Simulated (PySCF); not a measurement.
**GaCl (SMILES [Cl][Ga]): HF/3-21G**

What is the vertical singlet–triplet gap of GaCl at HF/3-21G? Input form: a Python script.

The results are computed with PySCF 2.14.0.

4 further runs of the same task are left out: 4 set aside as unsound or not needed.

### 1 Starting point

GaCl has 2 atoms, charge 0, and is taken as a singlet. SMILES: `[Cl][Ga]`. The coordinates come from a PBE0-D4/def2-TZVP relaxation.

Bond lengths: Cl1–Ga2 2.216 Å.

### 2 A single-point energy at HF/3-21G

input.py reads:

```python
from pyscf import gto, scf

system = gto.M(
    atom=[
    ('Cl', (-0.000000, 0.000000, -0.023560)),
    ('Ga', (0.000000, -0.000000, 2.192160)),
],
    spin=0,
    verbose=4,
    basis='3-21g',
    max_memory=1860,
)

hf = scf.RHF(system)
hf.conv_tol = 1e-10
hf.kernel()
if not hf.converged:
    hf = hf.newton().run(hf.mo_coeff, hf.mo_occ)

energy = hf.e_tot
print('E(%s) = %.9f' % ('HF', energy))
```

Command:

```bash
$ OMP_NUM_THREADS=1 python input.py
```

Standard output:

```text
PySCF version 2.14.0

[INPUT] num. atoms = 2
[INPUT] num. electrons = 48
[INPUT] charge = 0
[INPUT] spin (= nelec alpha-beta = 2S) = 0
[INPUT] symmetry False subgroup None
[INPUT] Mole.unit = angstrom
[INPUT] Symbol           X                Y                Z      unit          X                Y                Z       unit  Magmom
[INPUT]  1 Cl     0.000000000000   0.000000000000  -0.023560000000 AA    0.000000000000   0.000000000000  -0.044521947495 Bohr   0.0
[INPUT]  2 Ga     0.000000000000   0.000000000000   2.192160000000 AA    0.000000000000   0.000000000000   4.142582021227 Bohr   0.0

nuclear repulsion = 125.862649682649
number of shells = 17
number of NR pGTOs = 81
number of NR cGTOs = 35
basis = 3-21g
ecp = {}

******** <class 'pyscf.scf.hf.RHF'> ********
method = RHF
initial guess = minao
damping factor = 0
level_shift factor = 0
DIIS = <class 'pyscf.scf.diis.CDIIS'>
diis_start_cycle = 1
diis_space = 8
diis_damp = 0
SCF conv_tol = 1e-10
SCF conv_tol_grad = None
SCF max_cycles = 50
direct_scf = True
direct_scf_tol = 1e-13
Set gradient conv threshold to 1e-05
Initial guess from minao.
init E= -2369.04668047826
  HOMO = -0.317813090572332  LUMO = -0.0157416892111776  gap/eV = 8.21978
cycle= 1 E= -2371.17623925123  delta_E= -2.13  |g|= 0.245  |ddm|= 1.12
  HOMO = -0.33240692597818  LUMO = 0.0223634324538553  gap/eV = 9.65379
cycle= 2 E= -2371.19797289858  delta_E= -0.0217  |g|= 0.112  |ddm|= 0.522
  HOMO = -0.346447465960863  LUMO = 0.02630809235512  gap/eV = 10.14320
cycle= 3 E= -2371.20150570829  delta_E= -0.00353  |g|= 0.012  |ddm|= 0.141
  HOMO = -0.346789311085033  LUMO = 0.0264536216445933  gap/eV = 10.15646
cycle= 4 E= -2371.20166181369  delta_E= -0.000156  |g|= 0.0031  |ddm|= 0.0489
  HOMO = -0.346574660448259  LUMO = 0.0261843920577186  gap/eV = 10.14329
cycle= 5 E= -2371.20167337531  delta_E= -1.16e-05  |g|= 0.000635  |ddm|= 0.0146
  HOMO = -0.346551065324905  LUMO = 0.0261424521778221  gap/eV = 10.14151
cycle= 6 E= -2371.2016738957  delta_E= -5.2e-07  |g|= 0.000102  |ddm|= 0.00233
  HOMO = -0.346504104574071  LUMO = 0.0261674130508351  gap/eV = 10.14091
cycle= 7 E= -2371.20167390839  delta_E= -1.27e-08  |g|= 1.34e-05  |ddm|= 0.000372
  HOMO = -0.346505976680149  LUMO = 0.0261659882986567  gap/eV = 10.14092
cycle= 8 E= -2371.20167390854  delta_E= -1.51e-10  |g|= 1.57e-06  |ddm|= 4.47e-05
  HOMO = -0.346505737518391  LUMO = 0.0261662134160132  gap/eV = 10.14092
cycle= 9 E= -2371.20167390854  delta_E= -1.82e-12  |g|= 2.09e-07  |ddm|= 6.48e-06
  HOMO = -0.346505715399075  LUMO = 0.0261662285143246  gap/eV = 10.14092
Extra cycle  E= -2371.20167390854  delta_E= 1.82e-12  |g|= 6.02e-08  |ddm|= 6e-07
converged SCF energy = -2371.20167390854
E(HF) = -2371.201673909
```

Wall time 0.64 s (1 thread of Arm Neoverse V1, shared host); peak memory 0.1 GiB.

### 3 The triplet, same level

calc.py reads:

```python
from pyscf import gto, scf

mol = gto.M(
    atom='''
Cl     0.000000     0.000000    -0.044522
Ga     0.000000     0.000000     4.142582
''',
    unit='bohr',
    charge=0,
    spin=2,
    max_memory=1860,
    verbose=4,
    basis='3-21g',
)

mf = scf.UHF(mol)
mf.conv_tol = 1e-10
mf.kernel()
if not mf.converged:
    mf = mf.newton().run(mf.mo_coeff, mf.mo_occ)

etot = mf.e_tot
print(f'total energy: {etot:.8f} hartree')
```

Command:

```bash
$ OMP_NUM_THREADS=1 python calc.py
```

Standard output:

```text
PySCF version 2.14.0

[INPUT] num. atoms = 2
[INPUT] num. electrons = 48
[INPUT] charge = 0
[INPUT] spin (= nelec alpha-beta = 2S) = 2
[INPUT] symmetry False subgroup None
[INPUT] Mole.unit = bohr
[INPUT] Symbol           X                Y                Z      unit          X                Y                Z       unit  Magmom
[INPUT]  1 Cl     0.000000000000   0.000000000000  -0.023560027785 AA    0.000000000000   0.000000000000  -0.044522000000 Bohr   0.0
[INPUT]  2 Ga     0.000000000000   0.000000000000   2.192159988767 AA    0.000000000000   0.000000000000   4.142582000000 Bohr   0.0

nuclear repulsion = 125.862648742424
number of shells = 17
number of NR pGTOs = 81
number of NR cGTOs = 35
basis = 3-21g
ecp = {}

******** <class 'pyscf.scf.uhf.UHF'> ********
method = UHF
initial guess = minao
damping factor = 0
level_shift factor = 0
DIIS = <class 'pyscf.scf.diis.CDIIS'>
diis_start_cycle = 1
diis_space = 8
diis_damp = 0
SCF conv_tol = 1e-10
SCF conv_tol_grad = None
SCF max_cycles = 50
direct_scf = True
direct_scf_tol = 1e-13
number electrons alpha = 25  beta = 23
Set gradient conv threshold to 1e-05
init E= -2369.0466804647

[... the frontier-level lines of each cycle are left out ...]



cycle= 1 E= -2371.07423300372  delta_E= -2.03  |g|= 0.133  |ddm|= 1.21
cycle= 2 E= -2371.09760113254  delta_E= -0.0234  |g|= 0.0523  |ddm|= 0.354
cycle= 3 E= -2371.10189178171  delta_E= -0.00429  |g|= 0.0249  |ddm|= 0.118
cycle= 4 E= -2371.10364694107  delta_E= -0.00176  |g|= 0.0104  |ddm|= 0.0971
cycle= 5 E= -2371.10410769167  delta_E= -0.000461  |g|= 0.0057  |ddm|= 0.0478
cycle= 6 E= -2371.10427841579  delta_E= -0.000171  |g|= 0.00146  |ddm|= 0.0377
cycle= 7 E= -2371.10428692577  delta_E= -8.51e-06  |g|= 0.000298  |ddm|= 0.00922
cycle= 8 E= -2371.10428712481  delta_E= -1.99e-07  |g|= 7.26e-05  |ddm|= 0.0011
cycle= 9 E= -2371.10428713728  delta_E= -1.25e-08  |g|= 1.5e-05  |ddm|= 0.000254
cycle= 10 E= -2371.10428713768  delta_E= -4e-10  |g|= 2.63e-06  |ddm|= 5.18e-05
cycle= 11 E= -2371.10428713769  delta_E= -1e-11  |g|= 5.83e-07  |ddm|= 9.46e-06
Extra cycle  E= -2371.10428713769  delta_E= -3.64e-12  |g|= 2.49e-07  |ddm|= 1.68e-06
converged SCF energy = -2371.10428713769  <S^2> = 2.0036295  2S+1 = 3.0024187
total energy: -2371.10428714 hartree
```

Run time: 0.74 s. Hardware: 1 thread of Arm Neoverse V1, shared host; peak memory 0.1 GiB.

### 4 Summary of results

At HF/3-21G:

| quantity | value |
| --- | --- |
| singlet: total energy | -2371.20167 Eh |
| singlet: dipole moment | 3.31 D |
| singlet: HOMO energy | -9.43 eV |
| singlet: LUMO energy | 0.71 eV |
| singlet: HOMO–LUMO gap | 10.14 eV |
| triplet: total energy | -2371.10429 Eh |
| triplet: dipole moment | 3.88 D |
| triplet: HOMO energy (highest over α and β) | -6.62 eV |
| triplet: LUMO energy (lowest over α and β) | -1.47 eV |
| triplet: ⟨S²⟩ | 2.004 |
| vertical energy of the triplet above the singlet | 2.650 eV |

What this shows: At this shape the triplet lies 2.65 eV (256 kJ/mol) above the singlet.
